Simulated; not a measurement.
Molecular dynamics of Na3Sc4Si8O24, charge -1

input.yaml

```yaml
accuracy: low
crystal:
  lattice:
    - [3.19917, 4.640445, 5.041286]
    - [3.19917, -4.640445, 5.041286]
    - [10.02829, 0.0, 0.0]
  atoms:
    - { symbol: Na, position: [0.875, 0.375, 0.375] }
    - { symbol: Sc, position: [0.54167, 0.70833, 0.375] }
    - { symbol: Sc, position: [0.95833, 0.79167, 0.125] }
    - { symbol: Si, position: [0.22283, 0.05617, 0.1686] }
    - { symbol: Si, position: [0.19383, 0.02717, 0.5814] }
    - { symbol: Si, position: [0.27717, 0.44383, 0.3314] }
    - { symbol: Si, position: [0.30617, 0.47283, 0.9186] }
    - { symbol: O, position: [0.16748, 0.00082, 0.04975] }
    - { symbol: O, position: [0.24918, 0.08252, 0.70025] }
    - { symbol: O, position: [0.33252, 0.49918, 0.45025] }
    - { symbol: O, position: [0.25082, 0.41748, 0.79975] }
    - { symbol: O, position: [0.41585, 0.91585, 0.20025] }
    - { symbol: O, position: [0.33415, 0.83415, 0.54975] }
    - { symbol: O, position: [0.08415, 0.58415, 0.29975] }
    - { symbol: O, position: [0.16585, 0.66585, 0.95025] }
    - { symbol: O, position: [0.03685, 0.02105, 0.33715] }
    - { symbol: O, position: [0.22895, 0.21315, 0.41285] }
    - { symbol: O, position: [0.46315, 0.47895, 0.16285] }
    - { symbol: O, position: [0.27105, 0.28685, 0.08715] }
    - { symbol: Na, position: [0.375, 0.875, 0.875] }
    - { symbol: Na, position: [0.125, 0.625, 0.625] }
    - { symbol: Sc, position: [0.04167, 0.20833, 0.875] }
    - { symbol: Sc, position: [0.45833, 0.29167, 0.625] }
    - { symbol: Si, position: [0.72283, 0.55617, 0.6686] }
    - { symbol: Si, position: [0.69383, 0.52717, 0.0814] }
    - { symbol: Si, position: [0.77717, 0.94383, 0.8314] }
    - { symbol: Si, position: [0.80617, 0.97283, 0.4186] }
    - { symbol: O, position: [0.66748, 0.50082, 0.54975] }
    - { symbol: O, position: [0.74918, 0.58252, 0.20025] }
    - { symbol: O, position: [0.83252, 0.99918, 0.95025] }
    - { symbol: O, position: [0.75082, 0.91748, 0.29975] }
    - { symbol: O, position: [0.91585, 0.41585, 0.70025] }
    - { symbol: O, position: [0.83415, 0.33415, 0.04975] }
    - { symbol: O, position: [0.58415, 0.08415, 0.79975] }
    - { symbol: O, position: [0.66585, 0.16585, 0.45025] }
    - { symbol: O, position: [0.53685, 0.52105, 0.83715] }
    - { symbol: O, position: [0.72895, 0.71315, 0.91285] }
    - { symbol: O, position: [0.96315, 0.97895, 0.66285] }
    - { symbol: O, position: [0.77105, 0.78685, 0.58715] }
total_charge: -1
basis:
  ecutwfc: 500.0
kpoints:
  mp_grid: { grid: [1, 1, 1] }
hamiltonian:
  xc: r2scan
  dispersion: d3bj
scf:
  occupations: { method: fermi_dirac, width: 0.05 }
  lower_state_search: "off"
md:
  timestep: 1.5
  n_steps: 40
  ensemble: nvt_langevin
  temperature: 1500.0
  initial_velocities: maxwell_boltzmann
  seed: 842119
  friction: 0.01
```

Run as:

```bash
$ dft run input.yaml --threads 2 --pin off --max-ram 5120MiB --backend cpu --events-out ev --progress --plain --runs-dir out
```

It starts from an unrelaxed structure (largest force component 3.76 eV/Å).

Output, in part (one step line in 2):

```
md step     0: t =     0.00 fs  T =  1461.5 K  F+E_penalty+E_count = -31839.72348541 eV  E_kin = 7.367820 eV  (10 SCF iters)
md step     2: t =     3.00 fs  T =  1302.6 K  F+E_penalty+E_count = -31839.55836382 eV  E_kin = 6.566497 eV  (9 SCF iters)
md step     4: t =     6.00 fs  T =  1174.0 K  F+E_penalty+E_count = -31838.80254452 eV  E_kin = 5.918218 eV  (9 SCF iters)
md step     6: t =     9.00 fs  T =  1093.6 K  F+E_penalty+E_count = -31838.12753115 eV  E_kin = 5.513053 eV  (7 SCF iters)
md step     8: t =    12.00 fs  T =  1157.6 K  F+E_penalty+E_count = -31837.85393158 eV  E_kin = 5.835804 eV  (7 SCF iters)
md step    10: t =    15.00 fs  T =  1248.1 K  F+E_penalty+E_count = -31837.88255896 eV  E_kin = 6.291949 eV  (9 SCF iters)
md step    12: t =    18.00 fs  T =  1254.7 K  F+E_penalty+E_count = -31837.77518070 eV  E_kin = 6.324880 eV  (7 SCF iters)
md step    14: t =    21.00 fs  T =  1240.6 K  F+E_penalty+E_count = -31837.43652277 eV  E_kin = 6.253936 eV  (7 SCF iters)
md step    16: t =    24.00 fs  T =  1339.0 K  F+E_penalty+E_count = -31837.27573823 eV  E_kin = 6.749866 eV  (7 SCF iters)
md step    18: t =    27.00 fs  T =  1350.4 K  F+E_penalty+E_count = -31837.60551764 eV  E_kin = 6.807497 eV  (7 SCF iters)
md step    20: t =    30.00 fs  T =  1367.8 K  F+E_penalty+E_count = -31837.82491662 eV  E_kin = 6.895349 eV  (9 SCF iters)
md step    22: t =    33.00 fs  T =  1365.5 K  F+E_penalty+E_count = -31837.73048051 eV  E_kin = 6.883753 eV  (7 SCF iters)
md step    24: t =    36.00 fs  T =  1345.4 K  F+E_penalty+E_count = -31837.73853686 eV  E_kin = 6.782308 eV  (7 SCF iters)
md step    26: t =    39.00 fs  T =  1374.8 K  F+E_penalty+E_count = -31837.86370567 eV  E_kin = 6.930343 eV  (7 SCF iters)
md step    28: t =    42.00 fs  T =  1446.3 K  F+E_penalty+E_count = -31837.76136776 eV  E_kin = 7.290906 eV  (7 SCF iters)
md step    30: t =    45.00 fs  T =  1386.2 K  F+E_penalty+E_count = -31837.50992092 eV  E_kin = 6.988157 eV  (9 SCF iters)
md step    32: t =    48.00 fs  T =  1431.3 K  F+E_penalty+E_count = -31837.30060201 eV  E_kin = 7.215315 eV  (7 SCF iters)
md step    34: t =    51.00 fs  T =  1307.0 K  F+E_penalty+E_count = -31837.21609969 eV  E_kin = 6.588523 eV  (7 SCF iters)
md step    36: t =    54.00 fs  T =  1199.1 K  F+E_penalty+E_count = -31837.17483692 eV  E_kin = 6.044661 eV  (7 SCF iters)
md step    38: t =    57.00 fs  T =  1251.6 K  F+E_penalty+E_count = -31837.30800984 eV  E_kin = 6.309614 eV  (7 SCF iters)
md step    40: t =    60.00 fs  T =  1466.0 K  F+E_penalty+E_count = -31838.00231773 eV  E_kin = 7.390300 eV  (9 SCF iters)
```

The run went to its last step. A run of 0.06 ps of so small a system gives no equilibrium averages. Limits of this set-up: coarse k mesh, low accuracy level, charged cell in a uniform background, uncorrected.

Mean squared displacements from the first frame to the last, about the centre of mass: Na 0.38 Å², Sc 0.13 Å², Si 0.09 Å², O 0.10 Å².

Last frame:

```xyz
39
Lattice="3.1992 4.6404 5.0413 3.1992 -4.6404 5.0413 10.0283 0.0000 0.0000" Properties=species:S:1:pos:R:3
Na 7.937 2.888 6.318
Sc 7.704 -1.207 6.417
Sc 6.713 1.080 8.703
Si 2.494 0.823 1.193
Si 6.609 0.604 1.372
Si 5.742 -0.877 3.923
Si 11.598 -0.827 3.712
O 0.900 0.771 0.610
O 8.221 0.626 1.983
O 7.348 -0.761 4.336
O 10.135 -1.047 3.207
O 6.159 -2.370 6.522
O 9.075 -2.519 6.397
O 5.087 -2.342 3.454
O 11.961 -2.329 4.002
O 3.653 0.096 0.197
O 5.847 -0.149 2.453
O 4.707 -0.252 4.912
O 2.508 0.030 2.693
Na 12.921 -1.776 6.391
Na 8.698 -2.940 3.598
Sc 9.717 -0.994 1.307
Sc 8.432 1.033 3.801
Si 10.684 0.864 6.136
Si 4.746 0.628 6.326
Si 13.856 -0.757 9.036
Si 9.912 -0.657 8.717
O 9.101 0.552 5.642
O 6.278 0.730 6.785
O 15.364 -0.490 9.455
O 8.345 -0.670 8.320
O 11.372 2.356 6.419
O 4.082 1.901 6.050
O 9.953 2.546 3.695
O 7.112 2.562 4.189
O 11.765 0.018 5.263
O 13.984 -0.183 7.418
O 12.812 0.138 9.954
O 10.686 0.176 7.555
```

Run time: 9.5 min on 2 CPU threads of a shared host.
